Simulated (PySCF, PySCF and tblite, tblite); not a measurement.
# C₅H₆F₂O₄: telling isomers apart by computed NMR, part 2 of 4

PySCF and tblite. Atoms count from 0. Earlier steps stand in the parts before.

## 7. Single-point energy, isomer A, conformer 2: PBE0/def2-SVP

What the job is given:

```
{"job": {"xc": "PBE0", "basis": "def2-SVP", "kind": "sp"}, "charge": 0, "multiplicity": 1}
C      2.143823    -1.184207     0.253019
O      0.784415    -0.805543     0.395266
C      0.303154    -0.029617    -0.621531
O      0.857988     1.279822    -0.614949
C     -0.083666     2.210900    -0.403233
O      0.113239     3.369857    -0.308441
O     -1.312841     1.639363    -0.359299
C     -1.219280     0.240400    -0.450433
C     -1.849971    -0.392839     0.803721
F     -1.863374    -1.736160     0.682778
F     -1.181650    -0.087898     1.925477
H      2.793902    -0.306825     0.251682
H      2.287742    -1.751107    -0.672445
H      2.361998    -1.811043     1.113203
H      0.536309    -0.469757    -1.608760
H     -1.790514    -0.110420    -1.318190
H     -2.888274    -0.042896     0.922227
```

What it wrote:

```text
coarse grid: 15672 points
cycle   1  E = -693.0554430289  dE =  2.190e+00  |g| = 1.286e+00  |ddm| = 4.547e+00
cycle   2  E = -692.4837404370  dE =  5.717e-01  |g| = 2.185e+00  |ddm| = 2.868e+00
cycle   3  E = -693.3372553632  dE = -8.535e-01  |g| = 3.366e-01  |ddm| = 1.973e+00
cycle   4  E = -693.3573085149  dE = -2.005e-02  |g| = 1.031e-01  |ddm| = 3.200e-01
cycle   5  E = -693.3591536181  dE = -1.845e-03  |g| = 1.476e-02  |ddm| = 7.139e-02
cycle   6  E = -693.3591962902  dE = -4.267e-05  |g| = 6.084e-03  |ddm| = 1.973e-02
cycle   7  E = -693.3592036511  dE = -7.361e-06  |g| = 1.166e-03  |ddm| = 5.499e-03
final grid: 156312 points
cycle   8  E = -693.4782575557  dE = -3.391e-05  |g| = 1.527e-02  |ddm| = 3.861e-02
cycle   9  E = -693.4782084157  dE =  4.914e-05  |g| = 2.250e-02  |ddm| = 2.832e-02
cycle  10  E = -693.4783000603  dE = -9.164e-05  |g| = 2.465e-03  |ddm| = 1.767e-02
cycle  11  E = -693.4783012190  dE = -1.159e-06  |g| = 3.705e-04  |ddm| = 1.989e-03
cycle  12  E = -693.4783012419  dE = -2.298e-08  |g| = 1.357e-04  |ddm| = 4.201e-04
cycle  13  E = -693.4783012459  dE = -3.956e-09  |g| = 2.112e-05  |ddm| = 1.460e-04
cycle  14  E = -693.4783012460  dE = -7.662e-11  |g| = 1.026e-05  |ddm| = 2.625e-05
converged SCF energy = -693.4783012460
```

Wall time 15 s (1 thread of Arm Neoverse V1, shared host); peak memory 0.67 GiB.

This run: HOMO -8.56 eV, LUMO 0.91 eV; dipole 4.28 D.

## 8. Shieldings, isomer A, conformer 3: wB97X-D/6-31G*

What the job is given:

```
{"job": {"xc": "wB97X-D", "basis": "6-31G*", "kind": "nmr", "pop": false}, "charge": 0, "multiplicity": 1}
C     -2.357019    -0.095493    -0.727329
O     -1.065482    -0.515831    -0.303068
C     -0.384994     0.425696     0.431685
O     -0.063726     1.576274    -0.322484
C      1.271325     1.775578    -0.367048
O      1.798037     2.661611    -0.938763
O      1.906907     0.849532     0.378196
C      1.007926    -0.120406     0.853335
C      1.315140    -1.490518     0.218548
F      1.564704    -1.364186    -1.094106
F      2.423019    -2.013679     0.784744
H     -2.285754     0.777311    -1.378157
H     -2.983727     0.140333     0.138123
H     -2.771800    -0.937967    -1.273612
H     -0.986281     0.760399     1.297875
H      1.118009    -0.215613     1.938639
H      0.486717    -2.201010     0.353510
```

What it wrote:

```text
coarse grid: 15672 points
cycle   1  E = -694.1781277313  dE =  2.554e+00  |g| = 1.414e+00  |ddm| = 4.126e+00
cycle   2  E = -693.9915661962  dE =  1.866e-01  |g| = 1.814e+00  |ddm| = 2.119e+00
cycle   3  E = -694.5545087212  dE = -5.629e-01  |g| = 1.898e-01  |ddm| = 1.245e+00
cycle   4  E = -694.5600511825  dE = -5.542e-03  |g| = 8.648e-02  |ddm| = 1.716e-01
cycle   5  E = -694.5613840959  dE = -1.333e-03  |g| = 9.553e-03  |ddm| = 5.688e-02
cycle   6  E = -694.5614069261  dE = -2.283e-05  |g| = 4.518e-03  |ddm| = 1.451e-02
cycle   7  E = -694.5614113997  dE = -4.474e-06  |g| = 1.190e-03  |ddm| = 4.391e-03
final grid: 156312 points
cycle   8  E = -694.4917118584  dE = -1.457e-04  |g| = 1.019e-02  |ddm| = 3.811e-02
cycle   9  E = -694.4917131702  dE = -1.312e-06  |g| = 1.081e-02  |ddm| = 1.505e-02
cycle  10  E = -694.4917313158  dE = -1.815e-05  |g| = 6.795e-04  |ddm| = 6.848e-03
cycle  11  E = -694.4917314257  dE = -1.099e-07  |g| = 3.872e-04  |ddm| = 9.386e-04
cycle  12  E = -694.4917314604  dE = -3.473e-08  |g| = 7.292e-05  |ddm| = 3.880e-04
cycle  13  E = -694.4917314616  dE = -1.158e-09  |g| = 3.364e-05  |ddm| = 8.533e-05
cycle  14  E = -694.4917314619  dE = -2.997e-10  |g| = 8.007e-06  |ddm| = 4.898e-05
converged SCF energy = -694.4917314619

GIAO shielding tensors (ppm)
atom      isotropic    diamagn.    paramagn.     s11        s22        s33       span
  0 C      140.942     244.728    -103.786    110.465    119.989    192.371     81.905
  1 O      282.186     395.054    -112.868    234.295    299.202    313.061     78.767
  2 C      100.354     241.241    -140.888     76.639    101.886    122.536     45.897
  3 O      172.386     398.985    -226.599     74.969    208.446    233.743    158.774
  4 C       56.231     249.135    -192.904    -26.775     54.062    141.406    168.181
  5 O       67.743     393.789    -326.045    -77.397    -43.487    324.114    401.511
  6 O      204.684     394.627    -189.943     88.230    215.639    310.183    221.953
  7 C      119.300     249.795    -130.495    101.280    114.967    141.654     40.374
  8 C       85.245     242.337    -157.092     66.560     83.390    105.785     39.225
  9 F      343.244     472.815    -129.571    247.841    349.360    432.532    184.691
 10 F      339.763     466.802    -127.039    234.644    352.054    432.590    197.946
 11 H       28.516      28.813      -0.297     23.825     27.229     34.493     10.668
 12 H       29.182      28.721       0.461     25.465     26.770     35.312      9.847
 13 H       28.598      28.782      -0.184     24.408     26.610     34.776     10.368
 14 H       26.946      29.956      -3.011     24.291     25.859     30.687      6.396
 15 H       28.099      29.753      -1.654     26.182     26.388     31.725      5.543
 16 H       26.162      28.790      -2.628     21.889     28.201     28.396      6.507
```

Run time: 34 s. Hardware: 1 thread of Arm Neoverse V1, shared host; peak memory 0.91 GiB.

Key values: HOMO -10.43 eV, LUMO 3.04 eV; dipole 6.03 D.

## 9. Single-point energy, isomer A, conformer 3: PBE0/def2-SVP

Changed since step 8:

```diff
@@ -1,2 +1,2 @@
-{"job": {"xc": "wB97X-D", "basis": "6-31G*", "kind": "nmr", "pop": false}, "charge": 0, "multiplicity": 1}
+{"job": {"xc": "PBE0", "basis": "def2-SVP", "kind": "sp"}, "charge": 0, "multiplicity": 1}
 C     -2.357019    -0.095493    -0.727329
```

What it wrote:

```text
coarse grid: 15672 points
cycle   1  E = -693.0554159111  dE =  2.188e+00  |g| = 1.287e+00  |ddm| = 4.550e+00
cycle   2  E = -692.4717668170  dE =  5.836e-01  |g| = 2.200e+00  |ddm| = 2.967e+00
cycle   3  E = -693.3381099295  dE = -8.663e-01  |g| = 3.329e-01  |ddm| = 2.041e+00
cycle   4  E = -693.3576055175  dE = -1.950e-02  |g| = 1.061e-01  |ddm| = 3.212e-01
cycle   5  E = -693.3595568347  dE = -1.951e-03  |g| = 1.516e-02  |ddm| = 7.389e-02
cycle   6  E = -693.3596017091  dE = -4.487e-05  |g| = 6.382e-03  |ddm| = 2.046e-02
cycle   7  E = -693.3596097204  dE = -8.011e-06  |g| = 1.319e-03  |ddm| = 5.795e-03
final grid: 156312 points
cycle   8  E = -693.4796125721  dE = -3.104e-05  |g| = 1.486e-02  |ddm| = 3.726e-02
cycle   9  E = -693.4795673092  dE =  4.526e-05  |g| = 2.173e-02  |ddm| = 2.735e-02
cycle  10  E = -693.4796529417  dE = -8.563e-05  |g| = 2.356e-03  |ddm| = 1.706e-02
cycle  11  E = -693.4796539982  dE = -1.057e-06  |g| = 3.827e-04  |ddm| = 1.936e-03
cycle  12  E = -693.4796540229  dE = -2.471e-08  |g| = 1.321e-04  |ddm| = 4.182e-04
cycle  13  E = -693.4796540265  dE = -3.577e-09  |g| = 2.339e-05  |ddm| = 1.285e-04
cycle  14  E = -693.4796540266  dE = -7.731e-11  |g| = 1.383e-05  |ddm| = 2.897e-05
converged SCF energy = -693.4796540266
```

It took 15 s on 1 thread of Arm Neoverse V1, shared host; peak memory 0.68 GiB.

In short: HOMO -8.67 eV, LUMO 0.87 eV; dipole 6.10 D.

## 10. Boltzmann average, isomer A: properties at wB97X-D/6-31G*

What the job is given:

```
{"job": {"study": "conf", "smiles": "CO[C@@H]1OC(=O)O[C@@H]1C(F)F", "search": {"seed": 3905, "n_embed": 90, "ff_keep": 18, "window": 2.5, "nmax": 6, "temps": [250, 298.15, 350], "t_ref": 298.15, "order": 0.001}, "level": {"nmr": {"xc": "wB97X-D", "basis": "6-31G*"}, "sp": {"xc": "PBE0", "basis": "def2-SVP"}}, "kind": "conf"}, "charge": 0, "multiplicity": 1}
C      2.163026    -0.869270     0.561154
O      0.766592    -0.672105     0.380870
C      0.447478     0.212992    -0.624316
O      0.744035     1.547051    -0.253188
C     -0.381764     2.200390     0.102764
O     -0.415397     3.273497     0.589981
O     -1.469103     1.459428    -0.205725
C     -1.089436     0.254118    -0.823913
C     -1.800923    -0.936066    -0.169202
F     -3.119994    -0.879890    -0.433393
F     -1.351688    -2.082803    -0.721261
H      2.654270     0.065992     0.837805
H      2.612588    -1.266949    -0.353298
H      2.253837    -1.593633     1.365849
H      1.002757    -0.005702    -1.549477
H     -1.366767     0.284876    -1.885679
H     -1.656509    -0.979897     0.918219
```

What it wrote:

```text
conformer  sym    E(xTB)   E(DFT)   G(298.15 K)  weight  dipole/D
    1     C1      0.000    0.000    0.000   0.9567    4.305
    2     C1      2.131    2.866    2.830   0.0081    4.283
    3     C1      2.369    1.998    1.956   0.0352    6.095

mean shielding (ppm) by class
class atoms           250 K   298.15 K      350 K
  0 C  0            141.144    141.139    141.132
  1 O  1            280.367      280.4    280.442
  2 C  2             99.162     99.178     99.197
  3 O  3            166.736     166.84    166.976
  4 C  4             55.258     55.279     55.307
  5 O  5             65.674     65.721     65.786
  6 O  6            202.368     202.39    202.413
  7 C  7            119.635    119.638    119.644
  8 C  8             83.656     83.689     83.735
  9 F  9            335.758    335.909    336.111
 10 F  10           339.301    339.302    339.302
 11 H  11,12,13      28.798     28.797     28.796
 12 H  14            27.119     27.114     27.108
 13 H  15            28.193     28.192      28.19
 14 H  16            26.178     26.178     26.178
```

The search (ETKDG, MMFF94s, GFN2-xTB) embedded 90 structures, kept 7 distinct ones after the force field and 3 after xTB; 3 were carried on (window 2.5 kcal/mol at the search's own energies). Energies: PBE0/def2-SVP with D3(BJ).

The conformers at 298 K:

```
no.  group  mirror pair  ΔE xTB  ΔE DFT    ΔG  weight (%)  μ (D)  C0–O1–C2–O3 (°)  O6–C7–C8–F9 (°)     A, B, C (GHz)
  1     C1           no    0.00    0.00  0.00        95.7   4.30              -72               68  1.42, 1.00, 0.63
  2     C1           no    2.13    2.87  2.83         0.8   4.28              -70              175  1.50, 1.02, 0.73
  3     C1           no    2.37    2.00  1.96         3.5   6.09              -66              -43  1.31, 1.09, 0.71
```

Energies in kcal/mol. ΔG holds xTB vibrations and rotation, symmetry numbers and mirror pairs.

Weights (%) by temperature:

```
no.  250 K  298 K  350 K
  1   97.8   95.7   92.8
  3    1.9    3.5    5.6
  2    0.3    0.8    1.6
```

Other ways of weighting, at the same temperature:

```
                                  scheme    1   3   2  mean μ (D)
                         DFT free energy   96   4   1        4.37
            DFT energy, symmetry counted   96   3   1        4.36
                        DFT energy alone   96   3   1        4.36
            xTB energy, symmetry counted   96   2   3        4.34
                         xTB free energy   95   2   3        4.34
                   lowest conformer only  100   0   0        4.30
                           equal weights   33  33  33        4.89
conformers found from three starts alone   96   4   0        4.37
```

Shifts against references run at the same level (¹³C TMS 196.9, ¹⁷O H2O 326.7, ¹⁹F CFCl3 205.1, ¹H TMS 32.52 ppm of shielding), by class of atoms, at 298 K:

```
        atoms                                    environment   no. 1   no. 3   no. 2  average
           C4                               carbonate carbon   141.6   140.6   140.7    141.6
           C8                           sp3 CH bonded to 2 F   113.2   111.6   111.8    113.2
           C2                 sp3 carbon bearing two oxygens    97.7    96.5    98.4     97.7
           C7                             sp3 CH bonded to O    77.2    77.6    75.6     77.2
           C0                      methyl carbon bonded to O    55.7    55.9    56.1     55.7
          H16            hydrogen on an sp3 CH bonded to 2 F    6.34    6.36    6.30     6.34
          H14  hydrogen on an sp3 carbon bearing two oxygens    5.39    5.57    5.68     5.40
          H15              hydrogen on an sp3 CH bonded to O    4.32    4.42    4.29     4.33
H11, H12, H13        hydrogen on a methyl carbon bonded to O    3.72    3.75    3.77     3.72
           O5                      carbonate carbonyl oxygen   261.0   258.9   258.4    261.0
           O3                        carbonate alkoxy oxygen   160.1   154.3   157.9    159.8
           O6                        carbonate alkoxy oxygen   124.3   122.0   127.6    124.3
           O1                                   ether oxygen    46.3    44.5    45.8     46.3
           F9                        fluorine of a CF2 group  -130.5  -138.2  -136.0   -130.8
          F10                        fluorine of a CF2 group  -134.2  -134.7  -132.9   -134.2
```

Effective distances for nuclear Overhauser effects, ⟨r⁻⁶⟩^(−1/6) over all pairs of two classes (Å): H14···H15 2.41; H11···H14 2.70; H15···H16 3.05; H14···H16 3.74.

## 11. GFN2-xTB relaxation, isomer B, conformer 1

What the job is given:

```
{"job": {"xc": "GFN2-xTB", "basis": "xTB", "kind": "relax"}, "charge": 0, "multiplicity": 1}
C      2.361600    -0.789200    -0.870600
O      1.009100    -0.434800    -1.209000
C      0.315000     0.073900    -0.074700
O      0.774200     1.368500     0.288400
C     -0.310900     2.064600     0.729800
O     -0.255300     3.129100     1.311300
O     -1.476000     1.440000     0.393700
C     -1.115700     0.359100    -0.446600
C     -2.006500    -0.851600    -0.222900
F     -1.712600    -1.840300    -1.091300
F     -1.815500    -1.354700     1.020100
H      2.908800     0.091000    -0.538900
H      2.364700    -1.555700    -0.083000
H      2.837600    -1.187500    -1.769200
H      0.403400    -0.588100     0.783700
H     -1.218000     0.683100    -1.481500
H     -3.070800    -0.595500    -0.317100
```

What it wrote:

```text
step      E/eV     max force
  0   -1075.28416    2.881
  1   -1075.35078    4.629
  2   -1075.44828    0.597
  3   -1075.45997    0.260
  4   -1075.47283    0.301
  5   -1075.48280    0.368
  6   -1075.49106    0.236
  7   -1075.49747    0.233
  8   -1075.50430    0.228
  9   -1075.51135    0.303
 10   -1075.51905    0.276
 11   -1075.52746    0.226
 12   -1075.53640    0.233
 13   -1075.54504    0.264
 14   -1075.55283    0.281
 15   -1075.56031    0.274
 16   -1075.56813    0.299
 17   -1075.57540    0.280
 18   -1075.58121    0.223
 19   -1075.58590    0.206
 20   -1075.59027    0.180
 21   -1075.59480    0.216
 22   -1075.59855    0.162
 23   -1075.60088    0.128
 24   -1075.60230    0.147
 25   -1075.60403    0.181
 26   -1075.60583    0.144
 27   -1075.60805    0.070
 28   -1075.60859    0.073
 29   -1075.60996    0.085
 30   -1075.61126    0.088
 31   -1075.61319    0.112
 32   -1075.61503    0.117
 33   -1075.61698    0.137
 34   -1075.61904    0.144
 35   -1075.62141    0.124
 36   -1075.62396    0.154
 37   -1075.62649    0.158
 38   -1075.62875    0.140
 39   -1075.63069    0.123
 40   -1075.63230    0.088
 41   -1075.63359    0.086
 42   -1075.63461    0.082
 43   -1075.63544    0.098
 44   -1075.63638    0.099
 45   -1075.63807    0.116
 46   -1075.63994    0.111
 47   -1075.64193    0.103
 48   -1075.64366    0.122
 49   -1075.64526    0.104
 50   -1075.64669    0.108
 51   -1075.64793    0.120
 52   -1075.64905    0.076
 53   -1075.65040    0.073
 54   -1075.65131    0.071
 55   -1075.65255    0.085
 56   -1075.65356    0.087
 57   -1075.65458    0.083
 58   -1075.65543    0.068
 59   -1075.65595    0.048
 60   -1075.65618    0.032
 61   -1075.65618    0.032
 62   -1075.65627    0.025
 63   -1075.65647    0.066
 64   -1075.65651    0.058
 65   -1075.65657    0.027
 66   -1075.65669    0.032
 67   -1075.65675    0.039
 68   -1075.65683    0.027
 69   -1075.65690    0.024
 70   -1075.65699    0.029
 71   -1075.65707    0.024
 72   -1075.65715    0.020
 73   -1075.65721    0.018
 74   -1075.65727    0.024
 75   -1075.65733    0.023
 76   -1075.65738    0.018
 77   -1075.65742    0.014
 78   -1075.65745    0.014
 79   -1075.65748    0.013
 80   -1075.65751    0.018
 81   -1075.65754    0.017
 82   -1075.65756    0.012
 83   -1075.65757    0.011
 84   -1075.65758    0.009
 85   -1075.65759    0.006
 86   -1075.65760    0.005
 87   -1075.65760    0.006
 88   -1075.65761    0.007
 89   -1075.65762    0.007
 90   -1075.65763    0.006
 91   -1075.65763    0.007
 92   -1075.65764    0.008
 93   -1075.65765    0.008
 94   -1075.65766    0.007
 95   -1075.65767    0.008
 96   -1075.65767    0.006
 97   -1075.65768    0.008
 98   -1075.65769    0.008
 99   -1075.65769    0.008
100   -1075.65770    0.009
101   -1075.65771    0.011
102   -1075.65772    0.011
103   -1075.65773    0.008
104   -1075.65774    0.009
105   -1075.65775    0.007
106   -1075.65775    0.005
107   -1075.65775    0.004
```

Gain 0.374 eV; displacement 0.42 Å root mean square.

**GFN2-xTB relaxation, isomer B, conformer 2**

What the job is given:

```
{"job": {"xc": "GFN2-xTB", "basis": "xTB", "kind": "relax"}, "charge": 0, "multiplicity": 1}
C      2.507600    -0.615400    -0.203600
O      1.128600    -0.772800    -0.572200
C      0.304800     0.191700     0.051500
O      0.523100     1.500100    -0.479700
C     -0.682900     2.122800    -0.480700
O     -0.834900     3.318700    -0.675200
O     -1.702600     1.256300    -0.252000
C     -1.135900    -0.049300    -0.303900
C     -1.802700    -0.982300     0.690200
F     -3.027600    -1.360200     0.219400
F     -1.092200    -2.117100     0.850000
H      2.620800    -0.707900     0.882100
H      3.073600    -1.400900    -0.678100
H      2.880900     0.354400    -0.548600
H      0.459500     0.224100     1.135400
H     -1.267100    -0.443800    -1.313100
H     -1.959800    -0.506400     1.668700
```

What it wrote:

```text
step      E/eV     max force
  0   -1075.23844    3.265
  1   -1075.28170    5.502
  2   -1075.41021    0.691
  3   -1075.42012    0.251
  4   -1075.43147    0.407
  5   -1075.43987    0.485
  6   -1075.44764    0.254
  7   -1075.45247    0.187
  8   -1075.45810    0.273
  9   -1075.46427    0.361
 10   -1075.47137    0.298
 11   -1075.47880    0.203
 12   -1075.48666    0.229
 13   -1075.49516    0.356
 14   -1075.50463    0.387
 15   -1075.51392    0.338
 16   -1075.52200    0.273
 17   -1075.52866    0.285
 18   -1075.53373    0.226
 19   -1075.53769    0.187
 20   -1075.54148    0.181
 21   -1075.54514    0.286
 22   -1075.54859    0.277
 23   -1075.55171    0.152
 24   -1075.55486    0.124
 25   -1075.55682    0.180
 26   -1075.56015    0.189
 27   -1075.56190    0.111
 28   -1075.56320    0.098
 29   -1075.56439    0.119
 30   -1075.56620    0.172
 31   -1075.56826    0.151
 32   -1075.57019    0.133
 33   -1075.57201    0.144
 34   -1075.57400    0.171
 35   -1075.57646    0.220
 36   -1075.57937    0.165
 37   -1075.58257    0.149
 38   -1075.58509    0.153
 39   -1075.58813    0.164
 40   -1075.59071    0.131
 41   -1075.59272    0.109
 42   -1075.59408    0.088
 43   -1075.59501    0.088
 44   -1075.59581    0.128
 45   -1075.59687    0.111
 46   -1075.59885    0.146
 47   -1075.60055    0.163
 48   -1075.60223    0.119
 49   -1075.60380    0.098
 50   -1075.60519    0.092
 51   -1075.60628    0.098
 52   -1075.60715    0.079
 53   -1075.60788    0.067
 54   -1075.60869    0.066
 55   -1075.60986    0.080
 56   -1075.61106    0.095
 57   -1075.61261    0.084
 58   -1075.61393    0.080
 59   -1075.61469    0.050
 60   -1075.61501    0.037
 61   -1075.61501    0.037
 62   -1075.61512    0.034
 63   -1075.61534    0.057
 64   -1075.61544    0.036
 65   -1075.61554    0.045
 66   -1075.61569    0.030
 67   -1075.61578    0.028
 68   -1075.61589    0.026
 69   -1075.61598    0.032
 70   -1075.61607    0.023
 71   -1075.61615    0.023
 72   -1075.61624    0.028
 73   -1075.61634    0.041
 74   -1075.61643    0.036
 75   -1075.61650    0.017
 76   -1075.61654    0.015
 77   -1075.61657    0.016
 78   -1075.61660    0.017
 79   -1075.61663    0.015
 80   -1075.61667    0.016
 81   -1075.61670    0.014
 82   -1075.61673    0.014
 83   -1075.61674    0.011
 84   -1075.61676    0.007
 85   -1075.61677    0.007
 86   -1075.61677    0.006
 87   -1075.61678    0.008
 88   -1075.61679    0.009
 89   -1075.61680    0.011
 90   -1075.61682    0.011
 91   -1075.61683    0.011
 92   -1075.61684    0.009
 93   -1075.61685    0.008
 94   -1075.61686    0.008
 95   -1075.61687    0.006
 96   -1075.61687    0.006
 97   -1075.61688    0.007
 98   -1075.61689    0.007
 99   -1075.61690    0.008
100   -1075.61690    0.009
101   -1075.61691    0.007
102   -1075.61692    0.008
103   -1075.61693    0.006
104   -1075.61694    0.005
105   -1075.61694    0.005
106   -1075.61694    0.005
107   -1075.61695    0.005
108   -1075.61695    0.005
109   -1075.61695    0.005
110   -1075.61696    0.006
111   -1075.61696    0.007
112   -1075.61697    0.006
113   -1075.61698    0.005
114   -1075.61698    0.006
115   -1075.61699    0.007
116   -1075.61699    0.007
117   -1075.61699    0.006
118   -1075.61700    0.006
119   -1075.61700    0.007
120   -1075.61701    0.007
121   -1075.61701    0.005
122   -1075.61702    0.005
123   -1075.61702    0.005
124   -1075.61703    0.005
125   -1075.61703    0.004
```

The energy fell by 0.379 eV, and the atoms moved 0.45 Å (root mean square).

[end of part 2 of 4]
